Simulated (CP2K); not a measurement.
# CH6NSn (SMILES [CH3][SnH][NH2]) at MNDO

What is the vertical electron affinity of CH6NSn at MNDO? 

The calculation is run with CP2K 2026.2.

4 further runs of the same task are left out: 1 that didn't finish, 3 set aside as unsound or not needed.

## 1. The structure to begin with

The species is CH6NSn (9 atoms), meant as a doublet with charge 0. As SMILES, `[CH3][SnH][NH2]`. Geometry: a GFN2-xTB relaxation, a rough one for these elements and not checked as a minimum. This is one conformer, not always the lowest.

Bond lengths: C1–Sn2 2.291 Å, Sn2–N3 2.078 Å, C1–H4 1.082 Å, C1–H5 1.083 Å, C1–H6 1.083 Å, Sn2–H7 1.825 Å, N3–H8 1.009 Å, N3–H9 1.009 Å. Some angles: C1–Sn2–N3 96.7°, C1–Sn2–H7 106.0°, N3–Sn2–H7 93.9°, Sn2–C1–H4 106.2°, Sn2–C1–H5 110.0°, Sn2–C1–H6 109.8°, Sn2–N3–H8 121.4°, Sn2–N3–H9 121.4°, H4–C1–H5 110.5°, H4–C1–H6 110.3°.

## 2. A single-point energy at MNDO

run.inp reads:

```
&GLOBAL
    PROJECT run
    RUN_TYPE ENERGY
    PRINT_LEVEL MEDIUM
&END GLOBAL

&FORCE_EVAL
    METHOD QUICKSTEP
    &DFT
        MULTIPLICITY 2
        SPIN_POLARIZED T
        &QS
            METHOD MNDO
            EPS_DEFAULT 1.0E-10
            &SE
                &COULOMB
                    CUTOFF [angstrom] 50
                    RC_RANGE [angstrom] 0
                &END COULOMB
                &EXCHANGE
                    CUTOFF [angstrom] 50
                    RC_RANGE [angstrom] 0
                &END EXCHANGE
            &END SE
        &END QS
        &POISSON
            PERIODIC NONE
            POISSON_SOLVER ANALYTIC
        &END POISSON
        &SCF
            SCF_GUESS ATOMIC
            EPS_SCF 1.0E-06
            MAX_SCF 80
            ADDED_MOS 2
            &DIAGONALIZATION
                ALGORITHM STANDARD
            &END DIAGONALIZATION
            &MIXING
                METHOD DIRECT_P_MIXING
                ALPHA 0.4
            &END MIXING
        &END SCF
        &PRINT
            &MOMENTS
                PERIODIC F
                REFERENCE COM
                MAX_MOMENT 1
            &END MOMENTS
            &MO ON
                ENERGIES T
                OCCUPATION_NUMBERS T
                NDIGITS 6
                &EACH
                    QS_SCF 0
                &END EACH
                ADD_LAST NUMERIC
            &END MO
            &HIRSHFELD OFF
            &END HIRSHFELD
        &END PRINT
    &END DFT
    ! atoms, cell and kinds
    &SUBSYS
        ! box in angstrom
        &CELL
            ABC 15.8 15.6 15.5
            PERIODIC NONE
        &END CELL
        &COORD
            C      6.754855     8.808740     6.762155
            Sn     8.730875     8.437890     7.859595
            N      8.142575     6.701150     8.836385
            H      6.484815     7.868190     6.301055
            H      6.887405     9.575140     6.009075
            H      5.993835     9.112300     7.470905
            H      9.806165     7.555890     6.677595
            H      8.818175     6.024860     9.158845
            H      7.374445     6.701020     9.490925
        &END COORD
    &END SUBSYS
&END FORCE_EVAL
```

On the command line:

```console
OMP_NUM_THREADS=1 cp2k.psmp run.inp > run.out
```

What it wrote:

```text
CP2K| version string:                                       CP2K version 2026.2
[...]
 GLOBAL| Method name                                                        CP2K
[...]
 GLOBAL| Run type                                                         ENERGY
[...]
                             - Atoms:                                          9
[...]
                             - Spherical basis functions:                     18
[...]
 Number of electrons:                                                         10
[...]
     1 P_Mix/Diag. 0.40E+00    0.0     0.47173556       -13.7262330429 -1.37E+01
[...]
    27 DIIS/Diag.  0.12E-06    0.0     0.00000094       -18.8890930167 -9.93E-12
  *** SCF run converged in    27 steps ***
  Core-core repulsion energy [eV]:                            842.07914677392205
  Core Hamiltonian energy [eV]:                              -783.70153939477336
  Two-electron integral energy [eV]:                        -1144.75193631729258
  Electronic energy [eV]:                                   -1356.07750755341976
  Total energy [eV]:                                         -513.99836077949760
  Atomic reference energy [eV]:                               515.82622593561177
  Heat of formation [kcal/mol]:                                42.15157520249441
[...]
 SE_DIPOLE| Moment [Debye]          0.81462256       0.93769567      -1.63382008
 SE_DIPOLE| Derivative [a.u.]       0.00000000       0.00000000       0.00000000
 ENERGY| Total FORCE_EVAL ( QS ) energy [hartree]            -18.889093016695480
[...]
```

It took 1.1 s on 1 thread of Intel Xeon Platinum 8488C (Sapphire Rapids), shared host; peak memory 0.19 GiB.

## 3. The singlet anion

mol.inp reads:

```
&GLOBAL
  PROJECT mol
  RUN_TYPE ENERGY
  PRINT_LEVEL MEDIUM
&END

&FORCE_EVAL
  METHOD QUICKSTEP
  &DFT
    CHARGE -1
    MULTIPLICITY 1
    &QS
      METHOD MNDO
      EPS_DEFAULT 1.0E-10
      &SE
        &COULOMB
          CUTOFF [angstrom] 50
          RC_RANGE [angstrom] 0
        &END
        &EXCHANGE
          CUTOFF [angstrom] 50
          RC_RANGE [angstrom] 0
        &END
      &END
    &END
    &POISSON
      PERIODIC NONE
      POISSON_SOLVER ANALYTIC
    &END
    &SCF
      SCF_GUESS ATOMIC
      EPS_SCF 1.0E-06
      MAX_SCF 150
      ADDED_MOS 8
      &DIAGONALIZATION
        ALGORITHM STANDARD
      &END
      &MIXING
        METHOD DIRECT_P_MIXING
        ALPHA 0.4
      &END
    &END
    &PRINT
      &MOMENTS
        PERIODIC F
        REFERENCE COM
        MAX_MOMENT 1
      &END
      &MO ON
        ENERGIES T
        OCCUPATION_NUMBERS T
        NDIGITS 6
        &EACH
          QS_SCF 0
        &END
        ADD_LAST NUMERIC
      &END
      &HIRSHFELD OFF
      &END
    &END
  &END
  &SUBSYS
    &CELL
      ABC [angstrom] 15.8 15.6 15.5
      PERIODIC NONE
    &END
    &COORD
      C      6.754855     8.808740     6.762155
      Sn     8.730875     8.437890     7.859595
      N      8.142575     6.701150     8.836385
      H      6.484815     7.868190     6.301055
      H      6.887405     9.575140     6.009075
      H      5.993835     9.112300     7.470905
      H      9.806165     7.555890     6.677595
      H      8.818175     6.024860     9.158845
      H      7.374445     6.701020     9.490925
    &END
  &END
&END
```

On the command line:

```console
OMP_NUM_THREADS=1 cp2k.psmp -i mol.inp -o mol.out
```

What it wrote:

```text
CP2K| version string:                                       CP2K version 2026.2
[...]
 GLOBAL| Method name                                                        CP2K
[...]
 GLOBAL| Run type                                                         ENERGY
[...]
                             - Atoms:                                          9
[...]
                             - Spherical basis functions:                     18
[...]
 Number of electrons:                                                         20
[...]
     1 P_Mix/Diag. 0.40E+00    0.0     0.84927087       -13.9033051156 -1.39E+01
[...]
    15 DIIS/Diag.  0.23E-06    0.0     0.00000095       -18.9845294937 -6.99E-12
  *** SCF run converged in    15 steps ***
  Core-core repulsion energy [eV]:                            842.07914677392205
  Core Hamiltonian energy [eV]:                              -814.54474715227343
  Two-electron integral energy [eV]:                        -1088.25943801942026
  Electronic energy [eV]:                                   -1358.67446616198345
  Total energy [eV]:                                         -516.59531938806151
  Atomic reference energy [eV]:                               515.82622593561177
  Heat of formation [kcal/mol]:                               -17.73571775261255
[...]
 SE_DIPOLE| Moment [Debye]         -0.09206004      -0.97785168      -1.36050322
 SE_DIPOLE| Derivative [a.u.]       0.00000000       0.00000000       0.00000000
 ENERGY| Total FORCE_EVAL ( QS ) energy [hartree]            -18.984529493658709
[...]
```

It took 1 s on 1 thread of Intel Xeon Platinum 8488C (Sapphire Rapids), shared host; peak memory 0.19 GiB.

## 4. Results

At MNDO:

| quantity | value |
| --- | --- |
| doublet CH6NSn: total energy | -18.88909 Eh |
| doublet CH6NSn: dipole moment | 2.05 D |
| doublet CH6NSn: HOMO energy (highest over α and β) | -9.11 eV |
| doublet CH6NSn: LUMO energy (lowest over α and β) | -2.20 eV |
| doublet CH6NSn: heat of formation | 42.2 kcal/mol |
| singlet anion: total energy | -18.98453 Eh |
| singlet anion: HOMO energy | -2.95 eV |
| singlet anion: LUMO energy | 7.41 eV |
| singlet anion: HOMO–LUMO gap | 10.36 eV |
| singlet anion: heat of formation | -17.7 kcal/mol |
| vertical electron affinity (to the singlet anion) | 2.597 eV |

**Reading.** At fixed nuclei the extra electron is bound by 2.60 eV (251 kJ/mol). A minimal valence basis can't be trusted even for the sign of an electron affinity.
